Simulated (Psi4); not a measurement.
# BBr2F (dibromofluoroborane) at DSD-PBEP86/cc-pVDZ (density fitting for correlation), part 2 of 2

Psi4 1.11. The steps go on from the part before.

## Step 3: The triplet, same level

Contents of run_ase.py:

```python
import numpy as np
from ase.calculators.psi4 import Psi4
from ase import Atoms

a = Atoms(['F', 'B', 'Br', 'Br'], positions=[
    [1.316550, 0.465960, 0.364370],
    [0.123960, 0.043770, 0.034160],
    [-0.483040, -1.629420, 0.701450],
    [-0.957470, 1.119690, -1.099980],
])
calc = Psi4(atoms=a, method='dsd-pbep86', basis='cc-pVDZ', memory='2200MB', num_threads=1, charge=0, multiplicity=3, label='calc', reference='uks')
calc.psi4.set_options({'puream': True, 'e_convergence': 1e-09, 'd_convergence': 1e-08, 'scf_type': 'pk', 'dft_radial_points': 99, 'dft_spherical_points': 590, 'num_frozen_docc': 20, 'maxiter': 100})
a.calc = calc

print(f'energy: {a.get_potential_energy():.6f} eV')
```

Command:

```sh
$ python run_ase.py
```

calc.dat:

```text
=> Loading Basis Set <=

    Name: CC-PVDZ
    Role: ORBITAL
    Keyword: BASIS

         ---------------------------------------------------------
                                   SCF
                              UKS Reference
                        1 Threads,   2098 MiB Core
         ---------------------------------------------------------

  ==> Geometry <==

    Molecular point group: c1
    Full point group: C1

    Geometry (in Angstrom), charge = 0, multiplicity = 3:

       Center              X                  Y                   Z               Mass
    ------------   -----------------  -----------------  -----------------  -----------------
         F            1.781326170517     0.630418848219     0.492948765963    18.998403162730
         B            0.588736170517     0.208228848219     0.162738765963    11.009305360000
         BR          -0.018263829483    -1.464961151781     0.830028765963    78.918337600000
         BR          -0.492693829483     1.284148848219    -0.971401234037    78.918337600000

  Running in c1 symmetry.

  Rotational constants: A =      0.18853  B =      0.03874  C =      0.03214 [cm^-1]
  Rotational constants: A =   5651.94688  B =   1161.39198  C =    963.42277 [MHz]
  Nuclear repulsion =  430.663016420337158

  Charge       = 0
  Multiplicity = 3
  Electrons    = 84
  Nalpha       = 43
  Nbeta        = 41

  ==> Algorithm <==

  SCF Algorithm Type is PK.
  DIIS enabled.
  MOM disabled.
  Fractional occupation disabled.
  Guess Type is SAD.
  Energy threshold   = 1.00e-09
  Density threshold  = 1.00e-08
  Integral threshold = 1.00e-12

  ==> Primary Basis <==

  Basis Set: CC-PVDZ
    Blend: CC-PVDZ
    Number of shells: 34
    Number of basis functions: 82
    Number of Cartesian functions: 88
    Spherical Harmonics?: true
    Max angular momentum: 2

  ==> DFT Potential <==

   => LibXC <=

    Version 7.1.2

   => Composite Functional: DSD-PBEP86 <=

    DSD-PBEP86 SCS Double Hybrid XC Functional (not dispersion corrected)

    Deriv               =              1
    GGA                 =           TRUE
    Meta                =          FALSE

    Exchange Hybrid     =           TRUE
    MP2 Hybrid          =           TRUE

   => Exchange Functionals <=

    0.2800     XC_GGA_X_PBE

   => Exact (HF) Exchange <=

    0.7200               HF

   => Correlation Functionals <=

    0.4400     XC_GGA_C_P86

   => MP2 Correlation <=

    MP2 SCS Hybrid      =           TRUE
    MP2 OS Alpha        =       0.510000
    MP2 SS Alpha        =       0.360000

   => LibXC Density Thresholds  <==

    XC_GGA_C_P86:  1.00E-15
    XC_GGA_X_PBE:  1.00E-15

   => Molecular Quadrature <=

    Radial Scheme          =       TREUTLER
    Pruning Scheme         =           NONE
    Nuclear Scheme         =       TREUTLER

    Blocking Scheme        =         OCTREE
    BS radius alpha        =              1
    Pruning alpha          =              1
    Radial Points          =             99
    Spherical Points       =            590
    Total Points           =         216300
    Total Blocks           =           1649
    Max Points             =            256
    Max Functions          =             82
    Weights Tolerance      =       1.00E-15

  ==> Integral Setup <==

  Using in-core PK algorithm.
   Calculation information:
      Number of atoms:                   4
      Number of AO shells:              34
      Number of primitives:            224
      Number of atomic orbitals:        88
      Number of basis functions:        82

      Integral cutoff                 1.00e-12
      Number of threads:                 1

  Performing in-core PK
  Using 11583812 doubles for integral storage.
  We computed 167819 shell quartets total.
  Whereas there are 177310 unique shell quartets.

  ==> DiskJK: Disk-Based J/K Matrices <==

    J tasked:                  Yes
    K tasked:                  Yes
    wK tasked:                  No
    Memory [MiB]:             1142
    Schwarz Cutoff:          1E-12

  Cached 100.0% of DFT collocation blocks in 0.421 [GiB].

  Minimum eigenvalue in the overlap matrix is 9.7405230340E-03.
  Reciprocal condition number of the overlap matrix is 2.8432015536E-03.
    Using symmetric orthogonalization.

  ==> Pre-Iterations <==

  SCF Guess: Superposition of Atomic Densities via on-the-fly atomic UHF (no occupation information).

   -------------------------
    Irrep   Nso     Nmo
   -------------------------
     A         82      82
   -------------------------
    Total      82      82
   -------------------------

  ==> Iterations <==

                        Total Energy        Delta E     RMS |[F,P]|

   @UKS iter SAD: -5267.41546007938814   -5.26742e+03   0.00000e+00
   @UKS iter   1: -5270.38057034562735   -2.96511e+00   8.40772e-03 ADIIS/DIIS
   @UKS iter   2: -5270.50179588382161   -1.21226e-01   3.67963e-03 ADIIS/DIIS
   @UKS iter   3: -5270.52838729895666   -2.65914e-02   9.28840e-04 ADIIS/DIIS
   @UKS iter   4: -5270.53045573417421   -2.06844e-03   1.49705e-04 ADIIS/DIIS
   @UKS iter   5: -5270.53067397879568   -2.18245e-04   4.64262e-05 DIIS
   @UKS iter   6: -5270.53071134895436   -3.73702e-05   2.06373e-05 DIIS
   @UKS iter   7: -5270.53072269048062   -1.13415e-05   1.21280e-05 DIIS
   @UKS iter   8: -5270.53072802815404   -5.33767e-06   7.12342e-06 DIIS
   @UKS iter   9: -5270.53073065533317   -2.62718e-06   4.01984e-06 DIIS
   @UKS iter  10: -5270.53073156544269   -9.10110e-07   1.69934e-06 DIIS
   @UKS iter  11: -5270.53073171754750   -1.52105e-07   3.09346e-07 DIIS
   @UKS iter  12: -5270.53073171963297   -2.08547e-09   7.34713e-08 DIIS
   @UKS iter  13: -5270.53073171969390   -6.09361e-11   2.09817e-08 DIIS
   @UKS iter  14: -5270.53073171970300   -9.09495e-12   1.02838e-08 DIIS
   @UKS iter  15: -5270.53073171970664   -3.63798e-12   9.22564e-09 DIIS
  Energy and wave function converged.

  ==> Post-Iterations <==

   Electrons on quadrature grid:
      Nalpha   =   43.0000002881 ; deviation = 2.881e-07
      Nbeta    =   41.0000003348 ; deviation = 3.348e-07
      Ntotal   =   84.0000006230 ; deviation = 6.230e-07

   @Spin Contamination Metric:   2.124872869E-02
   @S^2 Expected:                2.000000000E+00
   @S^2 Observed:                2.021248729E+00
   @S   Expected:                1.000000000E+00
   @S   Observed:                1.000000000E+00

    Orbital Energies [Eh]
    ---------------------

    Alpha Occupied:

       1A   -487.626570     2A   -487.626553     3A    -64.337510
       4A    -64.337493     5A    -57.849091     6A    -57.849074
       7A    -57.845241     8A    -57.845224     9A    -57.844751
      10A    -57.844734    11A    -25.713218    12A     -9.528472
      13A     -9.528446    14A     -7.362564    15A     -7.216758
      16A     -7.216740    17A     -7.206828    18A     -7.206812
      19A     -7.202182    20A     -7.202166    21A     -3.078814
      22A     -3.078796    23A     -3.078025    24A     -3.078008
      25A     -3.072760    26A     -3.072743    27A     -3.066773
      28A     -3.066754    29A     -3.065974    30A     -3.065957
      31A     -1.463035    32A     -1.025535    33A     -0.996921
      34A     -0.688371    35A     -0.607525    36A     -0.604324
      37A     -0.587168    38A     -0.471405    39A     -0.470690
      40A     -0.467887    41A     -0.448925    42A     -0.435854
      43A     -0.171510

    Alpha Virtual:

      44A      0.098057    45A      0.223906    46A      0.243361
      47A      0.303017    48A      0.336207    49A      0.373422
      50A      0.470160    51A      0.511080    52A      0.521478
      53A      0.546360    54A      0.580446    55A      0.586454
      56A      0.615098    57A      0.616536    58A      0.617066
      59A      0.636164    60A      0.659647    61A      0.673236
      62A      0.760787    63A      0.761129    64A      0.787528
      65A      0.826675    66A      0.872656    67A      1.021525
      68A      1.069596    69A      1.137729    70A      1.204816
      71A      1.313947    72A      1.335024    73A      1.382692
      74A      1.503649    75A      1.643640    76A      1.691350
      77A      2.484574    78A      3.860634    79A      3.871264
      80A      4.025601    81A      4.122676    82A      4.365547

    Beta Occupied:

       1A   -487.624387     2A   -487.624370     3A    -64.336083
       4A    -64.336067     5A    -57.844885     6A    -57.844869
       7A    -57.843312     8A    -57.843295     9A    -57.843134
      10A    -57.843117    11A    -25.708199    12A     -9.524224
      13A     -9.524204    14A     -7.347099    15A     -7.207191
      16A     -7.207175    17A     -7.202611    18A     -7.202595
      19A     -7.199355    20A     -7.199339    21A     -3.073931
      22A     -3.073887    23A     -3.073666    24A     -3.073589
      25A     -3.068077    26A     -3.068051    27A     -3.064786
      28A     -3.064770    29A     -3.064014    30A     -3.063993
      31A     -1.451295    32A     -0.979961    33A     -0.949030
      34A     -0.669581    35A     -0.593690    36A     -0.559646
      37A     -0.545947    38A     -0.458545    39A     -0.432941
      40A     -0.411789    41A     -0.368429

    Beta Virtual:

      42A     -0.198869    43A      0.123266    44A      0.153026
      45A      0.245840    46A      0.260451    47A      0.317929
      48A      0.351614    49A      0.445834    50A      0.481576
      51A      0.536721    52A      0.546965    53A      0.579155
      54A      0.613984    55A      0.629236    56A      0.632646
      57A      0.638390    58A      0.645954    59A      0.668860
      60A      0.687979    61A      0.704944    62A      0.774788
      63A      0.787882    64A      0.811128    65A      0.857765
      66A      0.896203    67A      1.063081    68A      1.113322
      69A      1.171735    70A      1.217112    71A      1.326307
      72A      1.353379    73A      1.399633    74A      1.521955
      75A      1.647415    76A      1.698665    77A      2.488134
      78A      3.873110    79A      3.883920    80A      4.038874
      81A      4.124557    82A      4.371885

    Final Occupation by Irrep:
              A
    DOCC [    41 ]
    SOCC [     2 ]
    NA   [    43 ]
    NB   [    41 ]

  @UKS Final Energy: -5270.53073171970664

   => Energetics <=

    Nuclear Repulsion Energy =            430.6630164203371578
    One-Electron Energy =               -8193.2780102440956398
    Two-Electron Energy =                2547.9170508788556617
    DFT Exchange-Correlation Energy =     -55.8327887748035394
    Empirical Dispersion Energy =           0.0000000000000000
    VV10 Nonlocal Energy =                  0.0000000000000000
    Total Energy =                      -5270.5307317197066368

  UHF NO Occupations:
  HONO-2 :   41  A 1.9942733
  HONO-1 :   42  A 1.0000000
  HONO-0 :   43  A 1.0000000
  LUNO+0 :   44  A 0.0057267
  LUNO+1 :   45  A 0.0023327
  LUNO+2 :   46  A 0.0008115
  LUNO+3 :   47  A 0.0006772

Computation Completed

Properties will be evaluated at   0.000000,   0.000000,   0.000000 [a0]

Properties computed using the SCF density matrix

 Multipole Moments:

 ------------------------------------------------------------------------------------
     Multipole            Electronic (a.u.)      Nuclear  (a.u.)        Total (a.u.)
 ------------------------------------------------------------------------------------

 L = 1.  Multiply by 2.5417464519 to convert [e a0] to [Debye]
 Dipole X            :         -2.7740411            2.0637667           -0.7102744
 Dipole Y            :         -0.9812326            0.7303475           -0.2508851
 Dipole Z            :         -0.7672260            0.5710683           -0.1961577
 Magnitude           :                                                    0.7784028

 ------------------------------------------------------------------------------------

	total time  =         65 seconds =       1.08 minutes

   => Loading Basis Set <=

    Name: (CC-PVDZ AUX)
    Role: RIFIT
    Keyword: DF_BASIS_MP2

	 --------------------------------------------------------
	                          DF-MP2
	      2nd-Order Density-Fitted Moller-Plesset Theory
	              UMP2 Wavefunction,   1 Threads

	 --------------------------------------------------------

	 --------------------------------------------------------
	                 NBF =    82, NAUX =   340
	 --------------------------------------------------------
	   CLASS    FOCC     OCC    AOCC    AVIR     VIR    FVIR
	   ALPHA      20      43      23      39      39       0
	    BETA      20      41      21      41      41       0
	 --------------------------------------------------------

	-----------------------------------------------------------
	 ==================> DF-MP2 Energies <====================
	-----------------------------------------------------------
	 Reference Energy          =   -5270.5307317197066368 [Eh]
	 Singles Energy            =      -0.0000000000000000 [Eh]
	 Same-Spin Energy          =      -0.1706670927794720 [Eh]
	 Opposite-Spin Energy      =      -0.4098463166753039 [Eh]
	 Correlation Energy        =      -0.5805134094547759 [Eh]
	 Total Energy              =   -5271.1112451291610341 [Eh]
	-----------------------------------------------------------
	 ================> DF-SCS-MP2 Energies <==================
	-----------------------------------------------------------
	 SCS Same-Spin Scale       =       0.3600000000000000 [-]
	 SCS Opposite-Spin Scale   =       0.5100000000000000 [-]
	 SCS Same-Spin Energy      =      -0.0614401534006099 [Eh]
	 SCS Opposite-Spin Energy  =      -0.2090216215044050 [Eh]
	 SCS Correlation Energy    =      -0.5487046109368553 [Eh]
	 SCS Total Energy          =   -5271.0794363306431478 [Eh]
	-----------------------------------------------------------

    DSD-PBEP86 Energy Summary
    -------------------------
    DFT Reference Energy                  = -5270.5307317197066368
    Scaled MP2 Correlation                =    -0.2704617749050149
    @Final double-hybrid DFT total energy = -5270.8011934946116526

	total time  =          2 seconds =       0.03 minutes
```

Standard output:

```text
energy: -143425.805934 eV
```

Wall time 71 s (1 thread of AMD EPYC 7R43 (Zen 3), shared host); peak memory 0.97 GiB.

## Step 4: What came out

The summary covers parts 1 to 2.

Level: DSD-PBEP86/cc-pVDZ (density fitting for correlation), 20 core orbitals frozen.

| quantity | value |
| --- | --- |
| singlet: total energy | -5271.03086 Eh |
| singlet: HOMO energy (SCF part's orbitals) | -10.53 eV |
| singlet: LUMO energy (SCF part's orbitals) | 1.10 eV |
| singlet: HOMO–LUMO gap (SCF part's orbitals) | 11.63 eV |
| triplet: total energy | -5270.80119 Eh |
| triplet: HOMO energy (SCF part's orbitals) (highest over α and β) | -4.67 eV |
| triplet: ⟨S²⟩ | 2.021 |
| vertical energy of the triplet above the singlet | 6.250 eV |

**Reading.** At this shape the triplet lies 6.25 eV (603 kJ/mol) above the singlet.
